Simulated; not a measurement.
**GaF3: properties of a relaxed candidate**

The task, for GaF3: compute bands, density of states and charges, tighten the relaxation and test it by its phonons.

Program: an electronic-structure code. Level of theory: DFT PBE, scalar-relativistic, plane waves, PAW. These are calculated values, not measurements.

## 1. Starting point

The structure is hexagonal, space group P6/mmm (No. 191). Conventional cell: a = 7.367 Å, b = 7.367 Å, c = 3.830 Å, α = 90.00°, β = 90.00°, γ = 120.00°. Around Ga (site symmetry mmm) lie 6 F at 1.92 Å. F (site symmetry mmm) has 2 Ga at 1.92 Å as nearest neighbours. F (site symmetry mm2) has 2 Ga at 1.92 Å as nearest neighbours.

Coordinates:

```cif
data_structure
_symmetry_space_group_name_H-M 'P6/mmm'
_symmetry_Int_Tables_number 191
_cell_length_a 7.3667
_cell_length_b 7.3667
_cell_length_c 3.8301
_cell_angle_alpha 90.000
_cell_angle_beta 90.000
_cell_angle_gamma 120.000
_cell_volume 180.00
loop_
_atom_site_label
_atom_site_type_symbol
_atom_site_symmetry_multiplicity
_atom_site_Wyckoff_symbol
_atom_site_fract_x
_atom_site_fract_y
_atom_site_fract_z
_atom_site_occupancy
Ga1 Ga 3 f 0.50000 0.00000 0.00000 1
F1 F 3 g 0.50000 0.00000 0.50000 1
F2 F 6 l 0.58231 0.79115 0.00000 1
```

It is the end of an earlier relaxation with the same method, from a generated guess; it is a trial structure. At a tolerance of 0.02 Å it has space group P6/mmm (No. 191); it has 15.00 Å³/atom, an uncorrected energy of -2.58 eV/atom over the elements.

## 2. Bands, states and charges

input.yaml

```yaml
crystal:
  lattice:
    - [7.3667155708, 0.0, 0.0]
    - [-3.6833577854, 6.3797628268, 0.0]
    - [0.0, 0.0, 3.8300577165]
  atoms:
    - { symbol: Ga, position: [0.5, 0.0, 0.0] }
    - { symbol: Ga, position: [0.5, 0.5, 0.0] }
    - { symbol: Ga, position: [0.0, 0.5, 0.0] }
    - { symbol: F, position: [0.5, 0.0, 0.5] }
    - { symbol: F, position: [0.5823056945, 0.7911528472, 0.0] }
    - { symbol: F, position: [0.4176943055, 0.2088471528, 0.0] }
    - { symbol: F, position: [0.2088471528, 0.7911528472, 0.0] }
    - { symbol: F, position: [0.7911528472, 0.2088471528, 0.0] }
    - { symbol: F, position: [0.5, 0.5, 0.5] }
    - { symbol: F, position: [0.2088471528, 0.4176943055, 0.0] }
    - { symbol: F, position: [0.7911528472, 0.5823056945, 0.0] }
    - { symbol: F, position: [0.0, 0.5, 0.5] }
basis:
  ecutwfc: 420
kpoints:
  mp_grid: { grid: [6, 6, 6] }
  band_path:
    path:
      - [[0.0, 0.0, 0.0], [0.5, 0.0, 0.0], [0.33333333, 0.33333333, 0.0], [0.0, 0.0, 0.0], [0.0, 0.0, 0.5], [0.5, 0.0, 0.5], [0.33333333, 0.33333333, 0.5], [0.0, 0.0, 0.5]]
      - [[0.5, 0.0, 0.5], [0.5, 0.0, 0.0]]
      - [[0.33333333, 0.33333333, 0.5], [0.33333333, 0.33333333, 0.0]]
    npoints: 10
hamiltonian:
  xc: pbe
scf:
  occupations: { method: gaussian, width: 0.02 }
  n_extra_bands: 30
output:
  forces: true
  stress: true
  eigenvalues: true
  populations: true
  dos: { projected: true, de: 0.02, nscf_kmesh: { grid: [9, 9, 9] } }
  bader: false
  write_density: true
  write_potential: true
  elf: true
  volumetric_format: npy
```

On the command line:

```
$ dft run input.yaml --threads 1 --pin off --max-ram 2560MiB --backend cpu --events-out ev --progress --plain --runs-dir out
```

What it wrote:

```text
Warning: RAYON_NUM_THREADS=1 ignored (pool sized by the plan → 1); use --threads N
scf.n_extra_bands = 30 over 51 filled bands (N_el = 102.0): the run solves 81 bands
Engine: dft, aarch64-unknown-linux-gnu
Pseudopotentials: kind: paw
Pseudopotential: Ga, paw, valence charge 13, recommended cutoff 420 eV (normal), Ga.paw
Pseudopotential: F, paw, valence charge 7, recommended cutoff 420 eV (normal), F.paw
Functional definition: PBE
  parameter kappa = 0.804
  parameter beta = 0.06672455060314922
  exchange = pbe_x(kappa = kappa, mu = beta*pi^2/3)
  correlation = pbe_c(beta = beta)
Crystal: 12 atoms, lattice volume = 180.005 Å³
Basis set: ecut = 420 eV, 3517 PW (Γ), exchange–correlation on 100×100×54 points (8 copies of the dense FFT grid, shifted against one another)
Bands: 81, of which v1, the nominal top of the filled ones, is band 51 counted from 1 (50 counted from 0)
Symmetry: 24 space group operations
Space group: P6/mmm (ITA 191), of the structure as read, at distance tolerance 5.6e-5 Å
k-points: 28 of 216
Non-local potential: Ga, projectors of the file, l = 0: 2, l = 1: 2, l = 2: 3, l = 3: 1
Non-local potential: F, projectors of the file, l = 0: 2, l = 1: 2, l = 2: 1
PAW form: soft (Blöchl's): semilocal exchange-correlation on the pseudo side does not see the compensation charge
PAW one-centre angular grid: Ga, 590 points (default); XC on 64 Gauss nodes
PAW one-centre angular grid: F, 110 points (default); XC on 64 Gauss nodes
Initial density: superposition of atomic densities (neutral atoms: chi_scale 0, normalization atom), corrected by the library's trained network
Initial wavefunctions: pseudopotential atomic-orbital guess
Functional: x = pbe(κ = 0.804, μ = 0.2195149727645171), c = pbe(β = 0.06672455060314922)
SCF iter   1: F=—  HF=-18630.368187 eV  |F-HF|=—  |Δ(HF+E_count)|=         —  Δρ=1.07e-3  dr2=1.93e-3  ethr=1.77e-3  ⟨swp⟩=6.0  Hψ=9593  notcnv=0  defer=140
preconditioner: auto → Resta (q_TF=auto, 2.482 Å⁻¹)  ε∞=2.5  [insulator: Δε(μ)=4.358 eV  Ē_g=23.085 eV  σ=0.020 eV  W_gap=1.00  n_scr=44 (ndim 8)  ℏωp=28.0 eV  f_vac=0.318  D(μ)=0.00/eV (n_scr^D=0)  ε∞_Penn≈2.5  vacuum switching on, ρ_ref=3.9e-2 e/Å³]
SCF iter   2: F=—  HF=-18630.372296 eV  |F-HF|=—  |Δ(HF+E_count)|=   4.11e-3  Δρ=5.27e-4  dr2=5.00e-4  ethr=1.89e-6  ⟨swp⟩=2.5  Hψ=4249  notcnv=0  defer=652
SCF iter   3: F=—  HF=-18630.374711 eV  |F-HF|=—  |Δ(HF+E_count)|=   2.41e-3  Δρ=2.38e-4  dr2=6.67e-5  ethr=4.90e-7  ⟨swp⟩=3.0  Hψ=3045  notcnv=0  defer=652
SCF iter   4: F=—  HF=-18630.374784 eV  |F-HF|=—  |Δ(HF+E_count)|=   7.38e-5  Δρ=5.36e-5  dr2=3.82e-6  ethr=6.53e-8  ⟨swp⟩=2.0  Hψ=3506  notcnv=0  defer=658
SCF iter   5: F=—  HF=-18630.374783 eV  |F-HF|=—  |Δ(HF+E_count)|=   1.01e-6  Δρ=1.88e-5  dr2=4.98e-7  ethr=3.74e-9  ⟨swp⟩=2.5  Hψ=2847  notcnv=0  defer=658
SCF iter   6: F=-18630.374783 eV  HF=-18630.374783 eV  |F-HF|=6.80e-8  |Δ(HF+E_count)|=   2.84e-7  Δρ=8.68e-6  dr2=6.90e-8  ethr=9.80e-11  ⟨swp⟩=16.2  Hψ=18336  notcnv=0
SCF 1 converged in 6 iterations: F = -18630.374783 eV  dr2 = 6.90e-8
NSCF: frozen V_eff on 93 k-points
NSCF: frozen V_eff on 60 k-points
WARN: The output density's exchange-correlation potential varies sharply where the density is thin. Do not read a vacuum level from v_tot or v_xc, or from such a field of the output density. On a cell that repeats whose density bears no net charge and no dipole along the vacuum's axis use v_es (v_loc + v_h of the components); under efield.dipole_correction with no amplitude use v_es + v_field, which holds any external_charges[].barrier, or the levels of the report's work_function block, which leave it out; under a non-zero efield.amplitude the vacuum is tilted and has no level; on a cell that repeats and bears such a dipole with no correction it is tilted too, and efield.dipole_correction with no amplitude gives each side of its ramp a level where efield: is served; in a cell that repeats whose density bears a net charge (total_charge, or a fill off its count) it is curved and has none; of a slab under crystal.periodic whose density bears no net charge use v_es, which has a level on each side, short of where the two are joined; of another it falls or rises all the way out and has none; of a slab beside external_charges read slab_vacuum_level instead, which it has where they leave it neutral. The grid or the basis barely resolves most such structure, and the values can differ between equally converged runs; as a rule a tighter scf.convergence.dr2_threshold does not remove it. Where the density itself ripples (under the LDA too) a higher basis.ecutwfc lessens it. The files hold the spikes' plane waves up to the density's cutoff. Files: v_tot_of_output_density and the like, and their columns of v_z.tsv (output.write_potential); v_xc_of_output_density and the like, and their columns of v_comp_z.tsv (output.write_potential_components). Measured: with its Gaussian average of σ = 0.25 Å subtracted twice, the exchange-correlation potential is over 0.1 eV at 675 of the grid points where the equally averaged density (valence and model cores) is under 1e-3 e/Å³, and 2.62 eV at the most among them, at an averaged density of 1.8e-4 e/Å³. The input density's (outcome.potential() and, of a run that writes arrays, v_tot and v_xc) is over 0.1 eV, so measured, at 747 points of its own thin density, 2.63 eV at the most. See output.write_potential in the manual, Limitations
SCF converged after 6 iterations
Free energy (F): -18630.374783 eV
Harris-Foulkes:  -18630.374783 eV  (|F-HF|=6.80e-8)
Internal energy: -18630.374783 eV  (E = F + TS)
E sigma→0 (E₀):  -18630.374783 eV
Fermi energy:    1.563621 eV
--- Per-component energies (eV) ---
  E_band       = -875.688628
  E_kinetic    = 2200.699953
  E_local      = -15417.171553  (includes V_loc(G=0)·N_el)
  E_nonlocal   = 1973.635930
  E_hartree    = 6675.535822
  E_xc         = -911.048470
  E_vxc        = -1077.602381  (∫ρ·V_xc dr)
  E_paw        = -7817.593597  (= ΣΔE_a)
  E_vpaw       = -1906.329193  (= ΣTr[D̂ρ^β])
  E_aug_tail   = 0.018587  (compensation charges beyond the density's cutoff)
  E_ewald      = -5334.451455
  E_smearing   = -0.000000  (= −TS)
  E_closure    = -0.000000  (closes the sum)
  Σ components = -18630.374783   (vs F -18630.374783, Δ=0.00e0)
--- Forces (eV/Å), atoms counted from 1 ---
  atom   1  Ga     0.00000000     0.00000000     0.00000000
  atom   2  Ga     0.00000000     0.00000000     0.00000000
  atom   3  Ga    -0.00000000    -0.00000000     0.00000000
  atom   4  F      0.00000000    -0.00000000     0.00000000
  atom   5  F     -0.00008466    -0.00004888     0.00000000
  atom   6  F      0.00008466     0.00004888    -0.00000000
  atom   7  F      0.00008466    -0.00004888    -0.00000000
  atom   8  F     -0.00008466     0.00004888     0.00000000
  atom   9  F     -0.00000000     0.00000000     0.00000000
  atom  10  F      0.00000000     0.00009776    -0.00000000
  atom  11  F      0.00000000    -0.00009776     0.00000000
  atom  12  F      0.00000000     0.00000000     0.00000000
  max |Σ_I F_I| component: 8.63e-19 eV/Å
--- Stress (GPa, compression-positive) ---
       -0.019006       0.000000      -0.000000
        0.000000      -0.019006      -0.000000
       -0.000000      -0.000000      -0.006816
  P = ⅓ Tr σ = -0.0149 GPa (-0.149 kbar)
--- Band table (eV; the first three rows and the last of 28) ---
  k-point 0: bands = ["-21.8070", "-21.3005", "-21.3005", "-21.0003", "-21.0003", "-20.9885", "-20.8331", "-20.8331", "-20.8181", "-12.4755", "-12.1984", "-12.1984", "-12.1052", "-12.0532", "-12.0515", "-12.0515", "-12.0129", "-12.0069", "-12.0069", "-12.0059", "-12.0059", "-11.5781", "-11.5781", "-11.5727", "-5.1149", "-5.1149", "-4.8683", "-4.8028", "-4.3882", "-4.3882", "-4.3577", "-4.3577", "-3.0000", "-2.9829", "-1.8679", "-1.8679", "-1.5700", "-1.5700", "-1.5573", "-1.5343", "-1.4815", "-1.4784", "-1.4784", "-1.3477", "-1.3296", "-1.3296", "-1.2832", "-1.2695", "-1.2695", "-1.2425", "-1.2425", "3.7447", "7.4483", "7.4483", "9.3217", "10.6710", "10.7063", "10.7063", "11.9074", "14.3517", "14.3517", "14.5318", "14.5318", "14.9095", "14.9095", "15.1787", "15.5554", "15.6245", "15.6245", "15.6342", "16.5683", "16.8287", "17.8649", "18.2421", "18.2421", "18.3563", "18.3563", "18.5741", "18.6406", "18.6406", "20.0854"]
  k-point 1: bands = ["-21.7447", "-21.2433", "-21.2433", "-20.9969", "-20.9969", "-20.9850", "-20.8390", "-20.8390", "-20.8366", "-12.4753", "-12.2424", "-12.2424", "-12.1053", "-12.0652", "-12.0627", "-12.0627", "-12.0227", "-12.0165", "-12.0165", "-12.0151", "-12.0151", "-11.7695", "-11.6694", "-11.6694", "-5.9771", "-5.9771", "-4.8110", "-4.7531", "-4.2969", "-4.2969", "-3.3141", "-3.3141", "-2.9434", "-2.8994", "-2.2030", "-2.2030", "-1.9613", "-1.5743", "-1.5329", "-1.4943", "-1.4943", "-1.3831", "-1.3831", "-1.3350", "-1.3223", "-1.3223", "-1.2278", "-1.2278", "-1.1678", "-1.1678", "-1.0885", "4.3527", "7.7467", "7.7467", "9.5907", "10.7581", "10.7581", "10.7653", "11.8296", "13.7441", "13.7441", "14.2453", "14.2453", "14.3713", "14.8408", "15.2232", "15.2232", "15.2265", "15.2265", "15.4335", "15.5265", "17.5088", "18.0325", "18.0325", "18.3727", "18.4212", "18.4212", "18.8535", "19.0347", "19.0347", "19.9040"]
  k-point 2: bands = ["-21.6049", "-21.1140", "-21.1140", "-20.9902", "-20.9902", "-20.9781", "-20.8862", "-20.8622", "-20.8622", "-12.4749", "-12.3954", "-12.3954", "-12.1548", "-12.0953", "-12.0891", "-12.0853", "-12.0853", "-12.0420", "-12.0355", "-12.0355", "-12.0332", "-12.0332", "-11.7960", "-11.7960", "-6.6611", "-6.6611", "-4.6908", "-4.6603", "-4.1686", "-4.1686", "-2.8395", "-2.6685", "-2.5180", "-2.5180", "-2.3230", "-2.2060", "-2.2060", "-2.0100", "-1.5297", "-1.5005", "-1.5005", "-1.4803", "-1.4803", "-1.4441", "-1.4211", "-1.4211", "-1.1873", "-1.1873", "-0.7744", "-0.7744", "-0.7718", "5.7349", "8.6329", "8.6329", "10.1653", "10.8453", "10.8453", "10.9963", "11.3592", "12.2743", "12.2743", "13.2610", "13.5227", "13.7220", "13.7220", "14.6946", "14.6946", "15.0019", "15.3053", "16.1023", "16.1023", "17.3755", "17.8241", "17.8241", "18.1269", "18.5979", "18.8618", "18.8618", "19.0896", "19.0896", "20.6583"]
  k-point 27: bands = ["-21.3202", "-21.3202", "-21.1319", "-20.9418", "-20.9418", "-20.9069", "-20.9069", "-20.8920", "-20.8840", "-12.4520", "-12.4072", "-12.4072", "-12.1768", "-12.1768", "-12.0864", "-12.0847", "-12.0847", "-12.0623", "-12.0623", "-12.0597", "-12.0597", "-12.0551", "-12.0296", "-11.8335", "-7.3127", "-6.2258", "-6.2258", "-3.4753", "-3.4753", "-3.2525", "-2.8075", "-2.8075", "-2.6040", "-2.5960", "-2.5960", "-2.2999", "-2.2999", "-1.9910", "-1.9458", "-1.7940", "-1.6397", "-1.6397", "-1.3546", "-1.3546", "-1.2179", "-1.2179", "-1.0168", "-0.9666", "-0.8149", "-0.7424", "-0.7424", "7.8726", "7.8726", "8.4802", "10.6228", "10.6228", "10.7348", "11.5986", "11.7568", "11.7568", "12.1065", "13.4324", "13.4324", "13.4928", "13.7992", "13.9139", "13.9139", "14.4619", "14.4619", "16.3178", "16.3178", "16.9461", "16.9461", "17.4309", "17.7376", "17.7376", "17.7377", "19.7941", "19.7941", "19.8099", "20.4954"]
--- Löwdin populations: 12 sites ---
  site symbol       q [e]
     0     Ga     11.6741
     1     Ga     11.6741
     2     Ga     11.6741
     3      F      7.4142
     4      F      7.4055
     5      F      7.4055
     6      F      7.4055
     7      F      7.4055
     8      F      7.4142
     9      F      7.4055
    10      F      7.4055
    11      F      7.4142
  spilling = 0.002963 (of n_electrons = 102.000000)
```

Wall time 2 min (1 thread of Arm Neoverse V1, shared host); peak memory 0.92 GiB.

Per atom:

```
atom  Löwdin electrons
 Ga1             11.67
 Ga2             11.67
 Ga3             11.67
  F4              7.41
  F5              7.41
  F6              7.41
  F7              7.41
  F8              7.41
  F9              7.41
 F10              7.41
 F11              7.41
 F12              7.41
```

The Löwdin counts miss 0.30 of the 102 electrons, which the atomic orbitals do not span, so they are no charges.

From bands.tsv, the levels nearest the gap at the path's corners, in eV from the valence-band top:

```tsv
point	band 48	band 49	band 50	band 51	band 52	band 53	band 54
Γ	-0.65	-0.65	-0.62	-0.62	4.36	8.07	8.07
M	-0.72	-0.66	-0.50	-0.40	5.72	6.43	7.62
K	-0.71	-0.66	-0.66	-0.33	6.20	6.20	7.23
Γ	-0.65	-0.65	-0.62	-0.62	4.36	8.07	8.07
A	-0.53	-0.04	0.00	0.00	7.27	10.19	10.19
L	-0.32	-0.30	-0.22	-0.01	8.15	8.56	9.61
H	-0.35	-0.20	-0.12	-0.12	8.49	8.49	9.10
A	-0.53	-0.04	0.00	0.00	7.27	10.19	10.19
L	-0.32	-0.30	-0.22	-0.01	8.15	8.56	9.61
M	-0.72	-0.66	-0.50	-0.40	5.72	6.43	7.62
H	-0.35	-0.20	-0.12	-0.12	8.49	8.49	9.10
K	-0.71	-0.66	-0.66	-0.33	6.20	6.20	7.23
```

Highest filled and lowest empty level along the path:

```
distance (1/Å)  highest filled (eV)  lowest empty (eV)
          0.00                -0.62               4.36
          0.20                -0.52               4.68
          0.39                -0.42               5.45
          0.55                -0.39               5.74
          0.66                -0.35               5.90
          0.78                -0.33               6.20
          1.00                -0.40               5.23
          1.23                -0.57               4.47
          1.51                -0.62               4.59
          1.84                -0.20               6.06
          2.17                 0.00               7.27
          2.36                -0.01               7.45
          2.56                -0.01               7.94
          2.71                -0.02               8.16
          2.83                -0.06               8.28
          2.94                -0.12               8.49
          3.17                -0.06               7.79
          3.40                -0.01               7.33
          3.59                -0.02               8.04
          3.92                -0.32               6.67
          4.25                -0.40               5.76
          4.50                -0.16               8.11
          4.82                -0.33               6.76
          5.15                -0.33               6.20
```

Counts of states by energy window (eV from the valence-band top), total and by projection:

```csv
from,to,total,Ga 4s,Ga 4p,F 2p
-6,-5,2.41,0.55,0.07,1.68
-5,-4,2.47,0.31,0.18,1.87
-4,-3,5.09,0.04,0.63,4.28
-3,-2,7.51,0.07,0.50,6.60
-2,-1,13.86,0.02,0.25,13.20
-1,0,21.16,0.00,0.06,20.92
0,1,0.09,0.00,0.00,0.09
1,2,0.00,0.00,0.00,0.00
2,3,0.00,0.00,0.00,0.00
3,4,0.00,0.00,0.00,0.00
4,5,0.12,0.09,0.00,0.01
5,6,0.64,0.39,0.05,0.10
6,7,0.95,0.54,0.10,0.19
7,8,2.05,1.13,0.23,0.46
8,9,1.54,0.80,0.23,0.35
9,10,0.73,0.37,0.11,0.17
```

A further 49 or so states lie below the table's range.

Density in a lattice plane of the grid's cell (edges 7.37 and 7.37 Å, at 0.000 of the third edge), which holds Ga and F.

Ten even steps from '0' (-0.02 e/Å³) to '9' (47.84 e/Å³):
```
000000000003200000000000
000000000000000000000000
000001100000001100000000
000012100000012100000000
000011000000011000000000
000000000000000000000000
000000000000000000001000
000000000000000000121000
330000000000230000120000
940000000003930000000004
300002100003200000000003
000012100000000000000000
000010000000000000000000
000000000000000000000000
000000000011000000011000
000000000121000000121000
000000000110000000110000
000000000000000000000000
000000000000230000000000
000000000004940000000000
```
Columns run along the first of these edges and rows up along the second, over one cell in 24 and 20 even steps from the bottom left corner. Atoms in the plane (fractional): Ga at (0.50, 0.00), Ga at (0.50, 0.50), Ga at (1.00, 0.50), F at (0.58, 0.79), F at (0.42, 0.21), F at (0.21, 0.79), F at (0.79, 0.21), F at (0.21, 0.42), F at (0.79, 0.58).

ELF in the same plane.

Values, 12 rows by 12 columns:
```
0.00 0.05 0.41 0.65 0.32 0.11 0.10 0.33 0.65 0.41 0.05 0.00
0.02 0.41 0.83 0.67 0.60 0.10 0.59 0.67 0.83 0.40 0.01 0.05
0.01 0.65 0.67 0.78 0.25 0.24 0.78 0.66 0.63 0.03 0.40 0.41
0.06 0.32 0.60 0.25 0.02 0.23 0.59 0.35 0.07 0.63 0.83 0.65
0.09 0.11 0.10 0.24 0.23 0.10 0.10 0.10 0.35 0.66 0.67 0.33
0.28 0.10 0.59 0.78 0.59 0.10 0.18 0.10 0.59 0.78 0.59 0.10
0.09 0.33 0.67 0.66 0.35 0.10 0.10 0.10 0.23 0.24 0.10 0.11
0.06 0.65 0.83 0.63 0.07 0.35 0.59 0.23 0.02 0.25 0.60 0.32
0.01 0.41 0.40 0.03 0.63 0.66 0.78 0.24 0.25 0.78 0.67 0.65
0.02 0.05 0.01 0.40 0.83 0.67 0.59 0.10 0.60 0.67 0.83 0.41
0.00 0.00 0.05 0.41 0.65 0.33 0.10 0.11 0.32 0.65 0.41 0.05
0.02 0.00 0.02 0.01 0.06 0.09 0.28 0.09 0.06 0.01 0.02 0.00
```
Columns run along the first of these edges and rows up along the second, over one cell in 12 and 12 even steps from the bottom left corner. Atoms in the plane (fractional): Ga at (0.50, 0.00), Ga at (0.50, 0.50), Ga at (1.00, 0.50), F at (0.58, 0.79), F at (0.42, 0.21), F at (0.21, 0.79), F at (0.79, 0.21), F at (0.21, 0.42), F at (0.79, 0.58).

Both are smooth fields of the valence electrons: close to the nuclei they are not physical.

Maxima of ELF outside the ion cores: 0.84 in the shell around F, 0.6 Å from F; 0.84 beside F, off the lines to its neighbours, 0.6 Å from F.

[end of part 1 of 4]
